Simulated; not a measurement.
# FeSi3N3: one candidate of a structure search

The task: take a trial cell of FeSi3N3 to zero force and stress.

Computed with an electronic-structure code (DFT PBE, scalar-relativistic, plane waves, PAW, unless a step's input says otherwise).

## 1. The system as given

The structure is hexagonal, space group P6/mmm (No. 191). Conventional cell: a = 3.662 Å, b = 3.662 Å, c = 7.535 Å, α = 90.00°, β = 90.00°, γ = 120.00°. Around Fe (site symmetry 6/mmm) lie 6 N at 1.83 Å and 2 Si at 2.06 Å. Around Si (site symmetry 6/mmm) lie 2 Si at 1.71 Å. Around Si (site symmetry 6mm) lie 1 Si at 1.71 Å and 1 Fe at 2.06 Å. Around N (site symmetry mmm) lie 2 Fe at 1.83 Å and 4 N at 1.83 Å.

Coordinates:

```xyz
7
Lattice="3.6618 0.0000 0.0000 -1.8309 3.1712 0.0000 0.0000 0.0000 7.5350" Properties=species:S:1:pos:R:3 pbc="T T T"
Fe    0.0000    0.0000    0.0000
Si    0.0000    0.0000    3.7675
Si    0.0000    0.0000    5.4727
Si    0.0000    0.0000    2.0623
N     1.8309    0.0000    0.0000
N    -0.9154    1.5856    0.0000
N     0.9154    1.5856    0.0000
```

Recipe of the guess: random cell by space group and Wyckoff sites (P6/mmm, No. 191). The dimensions are guesses.

## 2. The guess as it stands, on a coarse mesh

input.yaml reads:

```yaml
crystal:
  lattice:
    - [3.66179872, 0.0, 0.0]
    - [-1.83089936, 3.17121072, 0.0]
    - [0.0, 0.0, 7.53497722]
  atoms:
    - { symbol: Fe, position: [0.0, 0.0, 0.0], spin: 4.0 }
    - { symbol: Si, position: [0.0, 0.0, 0.5] }
    - { symbol: Si, position: [0.0, 0.0, 0.72630836] }
    - { symbol: Si, position: [0.0, 0.0, 0.27369164] }
    - { symbol: "N", position: [0.5, 0.0, 0.0] }
    - { symbol: "N", position: [0.0, 0.5, 0.0] }
    - { symbol: "N", position: [0.5, 0.5, 0.0] }
basis:
  ecutwfc: 420
kpoints:
  mp_grid: { grid: [6, 6, 2] }
hamiltonian:
  xc: pbe
scf:
  occupations: { method: gaussian, width: 0.1 }
  lower_state_search: "off"
output:
  forces: true
  stress: true
  eigenvalues: true
  populations: true
magnetization:
  spin_polarized: true
```

Command:

```sh
dft run input.yaml --threads 1 --pin off --max-ram 2560MiB --backend cpu --events-out ev --progress --plain --runs-dir out
```

The log of the run, shortened:

```text
[...]
SCF converged after 18 iterations
Magnetization: 1.0273 μB (22.0136 up, 20.9864 down)
Absolute magnetization: 1.2431 μB (∫|ρ↑−ρ↓|, with the PAW one-centre terms)
Spin contamination: 0.0859 ħ² per cell (⟨S²⟩ above its minimum at these occupations)
[...]
Free energy (F): -7516.419739 eV
[...]
E sigma→0 (E₀):  -7516.408292 eV
Entropy (-TS):   -0.022893 eV (-3.270 meV/atom)
Fermi energy:    9.002804 eV
[...]
--- Forces (eV/Å), atoms counted from 1 ---
  atom   1  Fe     0.00000000     0.00000000     0.00000000
  atom   2  Si     0.00000000    -0.00000000     0.00000000
  atom   3  Si     0.00000000     0.00000000    14.18833272
  atom   4  Si     0.00000000     0.00000000   -14.18833272
  atom   5  N      0.00000000     0.00000000     0.00000000
  atom   6  N      0.00000000     0.00000000     0.00000000
  atom   7  N      0.00000000    -0.00000000     0.00000000
[...]
--- Stress (GPa, compression-positive) ---
       34.484430       0.000000       0.000000
       -0.000000      34.484430       0.000000
        0.000000       0.000000     144.181837
  P = ⅓ Tr σ = 71.0502 GPa (710.502 kbar)
--- Band table (eV; the first three rows and the last of 28) ---
[...]
--- Löwdin populations: 7 sites ---
  site symbol       q [e]    m [muB]
     0     Fe     15.4334     0.8363
     1     Si      4.0449    -0.0039
     2     Si      3.7284    -0.0266
     3     Si      3.7284    -0.0266
     4      N      5.2327     0.0843
     5      N      5.2327     0.0843
     6      N      5.2327     0.0843
  spilling = 0.008527 (of n_electrons = 43.000000)
```

Wall time 18 s (1 thread of Arm Neoverse N1, shared host); peak memory 0.38 GiB.

By site:

```tsv
atom	moment in the atom's sphere (μB)	Löwdin electrons
Fe1	0.85	15.43
Si2	0.00	4.04
Si3	-0.01	3.73
Si4	-0.01	3.73
N5	0.04	5.23
N6	0.04	5.23
N7	0.04	5.23
```

The Löwdin counts miss 0.37 of the 43 electrons, which the atomic orbitals do not span, so they are no charges.

Read-out: pressure 71.1 GPa, largest force 14.19 eV/Å, gap on this mesh none (metal). A cheap, loose relaxation comes first.

## 3. Coarse relaxation

Changes to input.yaml since step 2:

```diff
@@ -29 +29,6 @@
   spin_polarized: true
+relax:
+  adjacent_minimum: "off"
+  f_tol: 0.04
+  max_steps: 70
+  cell: { stress_tol: 0.4 }
```

Command:

```sh
dft run input.yaml --threads 1 --pin off --max-ram 2560MiB --backend cpu --events-out ev --progress --plain --runs-dir out
```

The log of the run:

```text
Warning: RAYON_NUM_THREADS=1 ignored (pool sized by the plan → 1); use --threads N
Engine: dft, aarch64-unknown-linux-gnu
Pseudopotentials: kind: paw
Pseudopotential: Fe, paw, valence charge 16, recommended cutoff 420 eV (normal), Fe.paw
Pseudopotential: Si, paw, valence charge 4, recommended cutoff 420 eV (normal), Si.paw
Pseudopotential: N, paw, valence charge 5, recommended cutoff 420 eV (normal), N.paw
Functional definition: PBE
  parameter kappa = 0.804
  parameter beta = 0.06672455060314922
  exchange = pbe_x(kappa = kappa, mu = beta*pi^2/3)
  correlation = pbe_c(beta = beta)
Crystal: 7 atoms, lattice volume = 87.499 Å³
Basis set: ecut = 420 eV, 1705 PW (Γ), exchange–correlation on 50×50×108 points (8 copies of the dense FFT grid, shifted against one another)
Bands: 31, of which v1, the nominal top of the filled ones, is band 22 counted from 1 (21 counted from 0)
Symmetry: 24 space group operations
Space group: P6/mmm (ITA 191), of the structure as read, at distance tolerance 4.4e-5 Å
Magnetic group: BNS 191.233 (UNI 1463), of the structure as read, at distance tolerance 4.4e-5 Å
k-points: 14 of 72
Non-local potential: Fe, projectors of the file, l = 0: 3, l = 1: 2, l = 2: 3, l = 3: 1
Non-local potential: Si, projectors of the file, l = 0: 2, l = 1: 2, l = 2: 2
Non-local potential: N, projectors of the file, l = 0: 2, l = 1: 2, l = 2: 1
PAW form: soft (Blöchl's): semilocal exchange-correlation on the pseudo side does not see the compensation charge
PAW one-centre angular grid: Fe, 590 points (default); XC on 64 Gauss nodes
PAW one-centre angular grid: Si, 110 points (default); XC on 64 Gauss nodes
PAW one-centre angular grid: N, 110 points (default); XC on 64 Gauss nodes
Initial density: superposition of atomic densities (chi_scale 0.1, normalization cell, long waves 28 % of neutral atoms (reshape's long-wave potential 1.28 eV rms, cloud 2.03 Å wide))
Starting moments: Σ|m| = 4 μB on 1 of 7 sites
Initial wavefunctions: pseudopotential atomic-orbital guess
Functional: x = pbe(κ = 0.804, μ = 0.2195149727645171), c = pbe(β = 0.06672455060314922)
SCF iter   1: F=—  HF=-7526.259492 eV  |F-HF|=—  |Δ(HF+E_count)|=         —  Δρ=1.60e-1 (↑8.11e-2 ↓1.60e-1)  dr2=8.76e1  dr2_m=5.31e0  M=2.020 μB ∫|m|=2.143 μB  β_m=0.30  ethr=3.10e-3  ⟨swp⟩=7.1  Hψ=4479  notcnv=0
preconditioner: auto → Kerker (q_TF=auto, 2.424 Å⁻¹)  [metal: Δε(μ)=0.033 eV  Ē_g=9.898 eV  σ=0.100 eV  W_gap=0.18  n_scr=22 (ndim 8)  ℏωp=23.5 eV  f_vac=0.000  D(μ)=3.73/eV (n_scr^D=36)]
spin=Collinear: Kerker preconditioning applied to the charge; magnetization (m = ρ↑ − ρ↓) channel mixes plain (no charge-response kernel on spin).
SCF iter   2: F=—  HF=-7519.511982 eV  |F-HF|=—  |Δ(HF+E_count)|=    6.75e0  Δρ=1.28e-1 (↑1.28e-1 ↓4.35e-2)  dr2=3.42e1  dr2_m=3.34e0  M=2.268 μB ∫|m|=2.589 μB  β_m=0.30  ethr=3.10e-3  ⟨swp⟩=3.6  Hψ=2110  notcnv=0  defer=66
Mixer restart at iter 2: flushing history
spin-set hold released at iteration 2 (the charge has settled, or the pull on large starting moments outlasts its swing): the magnetisation degrees of freedom join the quasi-Newton model from the next iteration; the mixer history was flushed
SCF iter   3: F=—  HF=-7517.831309 eV  |F-HF|=—  |Δ(HF+E_count)|=    1.68e0  Δρ=1.01e-1 (↑3.60e-2 ↓1.01e-1)  dr2=1.25e1  dr2_m=2.88e0  M=1.954 μB ∫|m|=2.258 μB  β_m=0.33  ethr=3.10e-3  ⟨swp⟩=3.3  Hψ=2046  notcnv=0  defer=77
SCF iter   4: F=—  HF=-7517.396468 eV  |F-HF|=—  |Δ(HF+E_count)|=   4.35e-1  Δρ=8.44e-2 (↑8.44e-2 ↓2.68e-2)  dr2=1.24e1  dr2_m=9.86e-1  M=2.146 μB ∫|m|=2.476 μB  β_m=0.21  ethr=3.10e-3  ⟨swp⟩=3.1  Hψ=2011  notcnv=0  defer=62
SCF iter   5: F=—  HF=-7516.472078 eV  |F-HF|=—  |Δ(HF+E_count)|=   9.24e-1  Δρ=4.07e-2 (↑2.45e-2 ↓4.07e-2)  dr2=1.08e0  dr2_m=7.46e-1  M=1.629 μB ∫|m|=2.037 μB  β_m=0.18  ethr=3.10e-3  ⟨swp⟩=3.3  Hψ=1764  notcnv=0  defer=57
SCF iter   6: F=—  HF=-7516.428695 eV  |F-HF|=—  |Δ(HF+E_count)|=   4.34e-2  Δρ=2.21e-2 (↑1.52e-2 ↓2.21e-2)  dr2=4.56e-1  dr2_m=2.10e-1  M=1.511 μB ∫|m|=1.888 μB  β_m=0.43  ethr=2.52e-3  ⟨swp⟩=2.2  Hψ=1224  notcnv=0  defer=60
SCF iter   7: F=—  HF=-7516.612861 eV  |F-HF|=—  |Δ(HF+E_count)|=   1.84e-1  Δρ=2.18e-2 (↑2.18e-2 ↓1.76e-2)  dr2=3.01e0  dr2_m=1.97e-2  M=1.230 μB ∫|m|=1.456 μB  β_m=0.46  ethr=1.06e-3  ⟨swp⟩=3.0  Hψ=1530  notcnv=0  defer=69  recentre
SCF iter   8: F=—  HF=-7516.419958 eV  |F-HF|=—  |Δ(HF+E_count)|=   1.93e-1  Δρ=3.87e-3 (↑3.87e-3 ↓3.14e-3)  dr2=9.05e-2  dr2_m=6.70e-3  M=1.282 μB ∫|m|=1.524 μB  β_m=0.63  ethr=1.06e-3  ⟨swp⟩=2.4  Hψ=1277  notcnv=0  defer=65
SCF iter   9: F=—  HF=-7516.423499 eV  |F-HF|=—  |Δ(HF+E_count)|=   3.54e-3  Δρ=6.44e-3 (↑6.44e-3 ↓3.45e-3)  dr2=1.48e-1  dr2_m=4.05e-3  M=1.233 μB ∫|m|=1.444 μB  β_m=0.59  ethr=2.10e-4  ⟨swp⟩=1.9  Hψ=1003  notcnv=0  defer=65
SCF iter  10: F=—  HF=-7516.419412 eV  |F-HF|=—  |Δ(HF+E_count)|=   4.09e-3  Δρ=2.79e-3 (↑2.79e-3 ↓1.29e-3)  dr2=1.85e-2  dr2_m=1.68e-3  M=1.148 μB ∫|m|=1.339 μB  β_m=0.80  ethr=2.10e-4  ⟨swp⟩=1.5  Hψ=872  notcnv=0  defer=65
SCF iter  11: F=—  HF=-7516.419933 eV  |F-HF|=—  |Δ(HF+E_count)|=   5.21e-4  Δρ=1.59e-3 (↑1.59e-3 ↓9.22e-4)  dr2=9.01e-3  dr2_m=3.67e-4  M=1.078 μB ∫|m|=1.275 μB  β_m=0.90  ethr=4.29e-5  ⟨swp⟩=1.1  Hψ=802  notcnv=0  defer=65
SCF iter  12: F=—  HF=-7516.419858 eV  |F-HF|=—  |Δ(HF+E_count)|=   7.48e-5  Δρ=3.85e-4 (↑3.85e-4 ↓3.64e-4)  dr2=4.38e-4  dr2_m=1.29e-5  M=1.039 μB ∫|m|=1.246 μB  β_m=0.95  ethr=2.10e-5  ⟨swp⟩=1.2  Hψ=819  notcnv=0  defer=65
SCF iter  13: F=—  HF=-7516.419861 eV  |F-HF|=—  |Δ(HF+E_count)|=   3.14e-6  Δρ=2.33e-4 (↑2.33e-4 ↓1.01e-4)  dr2=1.06e-4  dr2_m=8.24e-6  M=1.035 μB ∫|m|=1.246 μB  β_m=0.87  ethr=1.02e-6  ⟨swp⟩=1.9  Hψ=939  notcnv=0  defer=65
SCF iter  14: F=—  HF=-7516.419865 eV  |F-HF|=—  |Δ(HF+E_count)|=   3.74e-6  Δρ=9.81e-5 (↑9.81e-5 ↓4.64e-5)  dr2=1.33e-5  dr2_m=2.10e-6  M=1.032 μB ∫|m|=1.244 μB  β_m=0.94  ethr=2.47e-7  ⟨swp⟩=1.3  Hψ=814  notcnv=0  defer=65
SCF iter  15: F=—  HF=-7516.419739 eV  |F-HF|=—  |Δ(HF+E_count)|=   1.26e-4  Δρ=3.80e-5 (↑3.80e-5 ↓1.24e-5)  dr2=1.89e-6  dr2_m=2.48e-7  M=1.029 μB ∫|m|=1.241 μB  β_m=0.95  ethr=3.09e-8  ⟨swp⟩=1.7  Hψ=998  notcnv=0  defer=65
SCF iter  16: F=—  HF=-7516.419739 eV  |F-HF|=—  |Δ(HF+E_count)|=   2.01e-7  Δρ=2.10e-5 (↑1.48e-5 ↓2.10e-5)  dr2=1.19e-6  dr2_m=1.16e-8  M=1.027 μB ∫|m|=1.240 μB  β_m=0.98  ethr=4.40e-9  ⟨swp⟩=2.2  Hψ=1213  notcnv=0  defer=65
SCF iter  17: F=—  HF=-7516.419739 eV  |F-HF|=—  |Δ(HF+E_count)|=   4.52e-8  Δρ=7.89e-6 (↑7.89e-6 ↓6.87e-6)  dr2=1.63e-7  dr2_m=4.28e-9  M=1.027 μB ∫|m|=1.240 μB  β_m=0.79  ethr=2.77e-9  ⟨swp⟩=1.5  Hψ=854  notcnv=0  defer=65
SCF iter  18: F=-7516.419739 eV  HF=-7516.419739 eV  |F-HF|=5.55e-8  |Δ(HF+E_count)|=   7.51e-9  Δρ=4.49e-6 (↑4.45e-6 ↓4.49e-6)  dr2=5.94e-8  dr2_m=1.44e-9  M=1.027 μB ∫|m|=1.240 μB  ethr=2.33e-10  ⟨swp⟩=10.6  Hψ=3546  notcnv=0
SCF 1 converged in 18 iterations: F = -7516.419739 eV  dr2 = 5.94e-8
relax step   1: F+E_penalty+E_count = -7516.41973900 eV  Δ(F+E_penalty+E_count) = +0.000e0 eV  max|allowed force component| = 1.419e1 eV/Å  Δτ_max = 0.0000 Å  P = +71.050 GPa  Ω = 87.499 Å³  (18 SCF iters, dr2 threshold 1.00e-7 eV, accepted)
[... from here on, the SCF cycles and remarks between the steps are left out ...]
relax step   2: F+E_penalty+E_count = -7521.32596241 eV  Δ(F+E_penalty+E_count) = -4.906e0 eV  max|allowed force component| = 3.941e0 eV/Å  Δτ_max = 0.0907 Å  P = +41.617 GPa  Ω = 94.227 Å³  energy of the carried Pulay correction = -1.516e-2 eV  (17 SCF iters, dr2 threshold 7.00e-7 eV, accepted)
relax step   3: F+E_penalty+E_count = -7523.53122520 eV  Δ(F+E_penalty+E_count) = -2.205e0 eV  max|allowed force component| = 1.589e0 eV/Å  Δτ_max = 0.0155 Å  P = +24.511 GPa  Ω = 102.340 Å³  energy of the carried Pulay correction = -3.202e-2 eV  (15 SCF iters, dr2 threshold 7.00e-7 eV, accepted)
relax step   4: F+E_penalty+E_count = -7524.69821570 eV  Δ(F+E_penalty+E_count) = -1.167e0 eV  max|allowed force component| = 8.900e-1 eV/Å  Δτ_max = 0.0035 Å  P = +11.812 GPa  Ω = 110.246 Å³  energy of the carried Pulay correction = -4.714e-2 eV  (13 SCF iters, dr2 threshold 7.00e-7 eV, accepted)
relax step   5: F+E_penalty+E_count = -7525.19234678 eV  Δ(F+E_penalty+E_count) = -4.941e-1 eV  max|allowed force component| = 3.776e-1 eV/Å  Δτ_max = 0.0077 Å  P = +2.176 GPa  Ω = 117.646 Å³  energy of the carried Pulay correction = -6.024e-2 eV  (14 SCF iters, dr2 threshold 7.00e-7 eV, accepted)
relax step   6: F+E_penalty+E_count = -7525.25508598 eV  Δ(F+E_penalty+E_count) = -6.274e-2 eV  max|allowed force component| = 1.677e-3 eV/Å  Δτ_max = 0.0129 Å  P = -1.180 GPa  Ω = 120.389 Å³  energy of the carried Pulay correction = -6.487e-2 eV  (13 SCF iters, dr2 threshold 7.00e-7 eV, accepted)
relax step   7: F+E_penalty+E_count = -7525.26320247 eV  Δ(F+E_penalty+E_count) = -8.116e-3 eV  max|allowed force component| = 1.063e-2 eV/Å  Δτ_max = 0.0008 Å  P = -0.652 GPa  Ω = 119.683 Å³  energy of the carried Pulay correction = -6.369e-2 eV  (11 SCF iters, dr2 threshold 7.00e-7 eV, accepted)
relax step   8: F+E_penalty+E_count = -7525.26832600 eV  Δ(F+E_penalty+E_count) = -5.124e-3 eV  max|allowed force component| = 6.684e-3 eV/Å  Δτ_max = 0.0035 Å  P = +0.131 GPa  Ω = 118.671 Å³  energy of the carried Pulay correction = -6.199e-2 eV  (11 SCF iters, dr2 threshold 7.00e-7 eV, accepted)
relax step   9: F+E_penalty+E_count = -7525.81404482 eV  Δ(F+E_penalty+E_count) = -5.457e-1 eV  max|allowed force component| = 2.506e-2 eV/Å  Δτ_max = 0.0000 Å  P = +4.639 GPa  Ω = 118.671 Å³  stress off target by 9.60e0 GPa  SCF on the basis re-selected at this cell (its energy is not comparable with the rows above)  (12 SCF iters)
relax step  10: F+E_penalty+E_count = -7525.96622991 eV  Δ(F+E_penalty+E_count) = -1.522e-1 eV  max|allowed force component| = 4.060e-1 eV/Å  Δτ_max = 0.0079 Å  P = +0.756 GPa  Ω = 123.835 Å³  energy of the carried Pulay correction = -1.041e-2 eV  (13 SCF iters, dr2 threshold 7.00e-7 eV, accepted)
relax step  11: F+E_penalty+E_count = -7526.00076078 eV  Δ(F+E_penalty+E_count) = -3.453e-2 eV  max|allowed force component| = 2.083e-1 eV/Å  Δτ_max = 0.0338 Å  P = +0.137 GPa  Ω = 124.995 Å³  energy of the carried Pulay correction = -1.355e-2 eV  (12 SCF iters, dr2 threshold 7.00e-7 eV, accepted)
relax step  12: F+E_penalty+E_count = -7526.00745424 eV  Δ(F+E_penalty+E_count) = -6.693e-3 eV  max|allowed force component| = 7.831e-3 eV/Å  Δτ_max = 0.0258 Å  P = +0.086 GPa  Ω = 125.400 Å³  energy of the carried Pulay correction = -1.469e-2 eV  (10 SCF iters, dr2 threshold 7.00e-7 eV, accepted)
relax step  13: F+E_penalty+E_count = -7526.02921434 eV  Δ(F+E_penalty+E_count) = -2.176e-2 eV  max|allowed force component| = 7.358e-3 eV/Å  Δτ_max = 0.0000 Å  P = +0.173 GPa  Ω = 125.400 Å³  stress off target by 5.52e-1 GPa  SCF on the basis re-selected at this cell (its energy is not comparable with the rows above)  (8 SCF iters)
relax step  14: F+E_penalty+E_count = -7526.02979662 eV  Δ(F+E_penalty+E_count) = -5.823e-4 eV  max|allowed force component| = 2.331e-3 eV/Å  Δτ_max = 0.0057 Å  P = +0.087 GPa  Ω = 125.710 Å³  energy of the carried Pulay correction = -5.487e-4 eV  (9 SCF iters, dr2 threshold 7.00e-7 eV, accepted)
relax step  15: F+E_penalty+E_count = -7526.03043069 eV  Δ(F+E_penalty+E_count) = -6.341e-4 eV  max|allowed force component| = 2.478e-3 eV/Å  Δτ_max = 0.0000 Å  P = +0.089 GPa  Ω = 125.710 Å³  stress off target by 1.14e-1 GPa  SCF on the basis re-selected at this cell (its energy is not comparable with the rows above)  (6 SCF iters)
basis re-selected at this cell: Δ(F+E_penalty+E_count) = -6.341e-4 eV, ΔP = +0.002 GPa vs the last step (what re-selecting the basis moved, of the pressure what is left beyond the Pulay correction that the steps carried, after the strain that the cell walked since its last selection, with what the two solves' SCF thresholds leave and, on support functions, any second-order correction that the steps lacked; it is no measure of the basis error at this ecutwfc). This SCF's stress stands 1.14e-1 GPa from its target on what of the cell is left free (relax.cell.stress_tol is 4.00e-1 GPa) and its largest allowed force component is 2.48e-3 eV/Å (relax.f_tol is 4.00e-2 eV/Å): within both
SCF converged after 6 iterations
Magnetization: 1.9644 μB (22.4822 up, 20.5178 down)
Absolute magnetization: 2.3261 μB (∫|ρ↑−ρ↓|, with the PAW one-centre terms)
Spin contamination: 0.1754 ħ² per cell (⟨S²⟩ above its minimum at these occupations)
Per-site moments (μB) at R_I (Å): [(1.5516645991266584, 0.7901246229107449), (-0.002224535579850619, 0.9605023571194298), (-0.008792190050944957, 0.9605023571194303), (-0.008792190050944632, 0.9605023571194298), (0.09238766705599814, 0.7901246229107449), (0.09238766705599852, 0.7901246229107449), (0.0923876670559983, 0.7901246229107449)]
Free energy (F): -7526.030431 eV
Harris-Foulkes:  -7526.030431 eV  (|F-HF|=2.76e-10)
Internal energy: -7526.010378 eV  (E = F + TS)
E sigma→0 (E₀):  -7526.020404 eV
Entropy (-TS):   -0.020053 eV (-2.865 meV/atom)
Fermi energy:    5.078328 eV
--- Per-component energies (eV) ---
  E_band       = -483.873952
  E_kinetic    = 831.761606
  E_local      = -9116.849519  (includes V_loc(G=0)·N_el)
  E_nonlocal   = 435.104436
  E_hartree    = 4111.600436
  E_xc         = -453.463964
  E_vxc        = -507.112206  (∫ρ·V_xc dr)
  E_paw        = -3276.021244  (= ΣΔE_a)
  E_vpaw       = -349.985229  (= ΣTr[D̂ρ^β])
  E_aug_tail   = 0.001131  (compensation charges beyond the density's cutoff)
  E_ewald      = -58.143259
  E_smearing   = -0.020053  (= −TS)
  E_closure    = -0.000000  (closes the sum)
  Σ components = -7526.030431   (vs F -7526.030431, Δ=0.00e0)
--- Forces (eV/Å), atoms counted from 1 ---
  atom   1  Fe     0.00000000     0.00000000     0.00000000
  atom   2  Si     0.00000000     0.00000000     0.00000000
  atom   3  Si     0.00000000     0.00000000    -0.00247826
  atom   4  Si     0.00000000     0.00000000     0.00247826
  atom   5  N     -0.00000000     0.00000000     0.00000000
  atom   6  N      0.00000000     0.00000000     0.00000000
  atom   7  N     -0.00000000     0.00000000     0.00000000
  max |Σ_I F_I| component: 7.89e-31 eV/Å
--- Stress (GPa, compression-positive) ---
        0.077101       0.000000       0.000000
       -0.000000       0.077101       0.000000
        0.000000       0.000000       0.114274
  P = ⅓ Tr σ = 0.0895 GPa (0.895 kbar)
--- Band table (eV; the first three rows and the last of 28) ---
  k-point 0 ↑: bands = ["-83.7886", "-50.0314", "-50.0314", "-49.4799", "-14.2927", "-7.0673", "-7.0673", "-4.4158", "-3.8111", "-3.2487", "-1.1854", "-1.1854", "-0.7120", "-0.5492", "2.3276", "2.3276", "3.1942", "3.8892", "4.0849", "4.0849", "4.6705", "4.6705", "6.6006", "6.6006", "7.5204", "7.9624", "7.9624", "8.0782", "9.8550", "9.8550", "10.0234"]
[... 3 lines left out ...]
--- Relaxed structure (12 steps of the walk, 12 accepted, 3 SCFs on fresh bases) ---
  F+E_penalty+E_count = -7526.03043069 eV   max|allowed force component| = 2.478e-3 eV/Å   (the final SCF, on the basis selected at the relaxed cell)
  cell:  # Å, volume = 125.7097 Å³
    - [3.8309072625975507, -5.692307153694463e-34, 0.0]
    - [-1.9154536312987753, 3.3176630089517825, 0.0]
    - [0.0, 0.0, 9.890881869486151]
  atoms:
    - { symbol: Fe, position: [-1.6923789381303738e-35, -1.662891582850924e-35, -5.426680043123951e-19] }
    - { symbol: Si, position: [3.31402299589385e-36, 7.410712488792164e-36, 0.5] }
    - { symbol: Si, position: [7.131648627668978e-36, -1.1251630547007613e-35, 0.7354178923011179] }
    - { symbol: Si, position: [-1.0264635556545635e-35, -1.53636722328618e-35, 0.26458210769888224] }
    - { symbol: N, position: [0.5, 1.1522754174646352e-35, -5.426680043123951e-19] }
    - { symbol: N, position: [0.0, 0.5, -5.426680043123951e-19] }
    - { symbol: N, position: [0.5, 0.5, -5.426680043123951e-19] }
--- Löwdin populations: 7 sites ---
  site symbol       q [e]    m [muB]
     0     Fe     15.1843     1.5786
     1     Si      3.8805    -0.0256
     2     Si      3.9563    -0.0216
     3     Si      3.9563    -0.0216
     4      N      5.2585     0.1515
     5      N      5.2585     0.1515
     6      N      5.2585     0.1515
  spilling = 0.005749 (of n_electrons = 43.000000)
```

Run time: 4 min. Hardware: 1 thread of Arm Neoverse N1, shared host; peak memory 0.45 GiB.

Relaxation path:

| step | E - E(step 1) (eV/cell) | largest force component (eV/Å) | pressure (GPa) | volume (Å³) |
| --- | --- | --- | --- | --- |
| 1 | 0.0000 | 14.1883 | 71.05 | 87.50 |
| 2 | -4.9062 | 3.9415 | 41.62 | 94.23 |
| 3 | -7.1115 | 1.5893 | 24.51 | 102.34 |
| 4 | -8.2785 | 0.8900 | 11.81 | 110.25 |
| 5 | -8.7726 | 0.3776 | 2.18 | 117.65 |
| 6 | -8.8353 | 0.0017 | -1.18 | 120.39 |
| 7 | -8.8435 | 0.0106 | -0.65 | 119.68 |
| 8 | -8.8486 | 0.0067 | 0.13 | 118.67 |
| 9 | -9.3943 | 0.0251 | 4.64 | 118.67 |
| 10 | -9.5465 | 0.4060 | 0.76 | 123.83 |
| 11 | -9.5810 | 0.2083 | 0.14 | 125.00 |
| 12 | -9.5877 | 0.0078 | 0.09 | 125.40 |
| 13 | -9.6095 | 0.0074 | 0.17 | 125.40 |
| 14 | -9.6101 | 0.0023 | 0.09 | 125.71 |
| 15 | -9.6107 | 0.0025 | 0.09 | 125.71 |

Step 1 is the start. Steps 9, 13, 15 each repeat the geometry before them on a plane-wave basis chosen anew, so the energy can jump there without any move.

|  | before | after | change |
| --- | --- | --- | --- |
| a (Å) | 3.662 | 3.831 | +4.6 % |
| b (Å) | 3.662 | 3.831 | +4.6 % |
| c (Å) | 7.535 | 9.891 | +31.3 % |
| volume (Å³/atom) | 12.50 | 17.96 | +43.7 % |
| shortest distance (Å) | 1.705 | 1.915 | +12.3 % |
| space group (0.01 Å) | P6/mmm | P6/mmm | same |

Forces and stress were held to the start's 24 operations: a distortion of lower symmetry was not tested.

Per atom:

```tsv
atom	moment in the atom's sphere (μB)	Löwdin electrons
Fe1	1.55	15.18
Si2	0.00	3.88
Si3	-0.01	3.96
Si4	-0.01	3.96
N5	0.09	5.26
N6	0.09	5.26
N7	0.09	5.26
```

The Löwdin counts miss 0.25 of the 43 electrons, which the atomic orbitals do not span, so they are no charges.

(Part 1 of 2 ends here.)
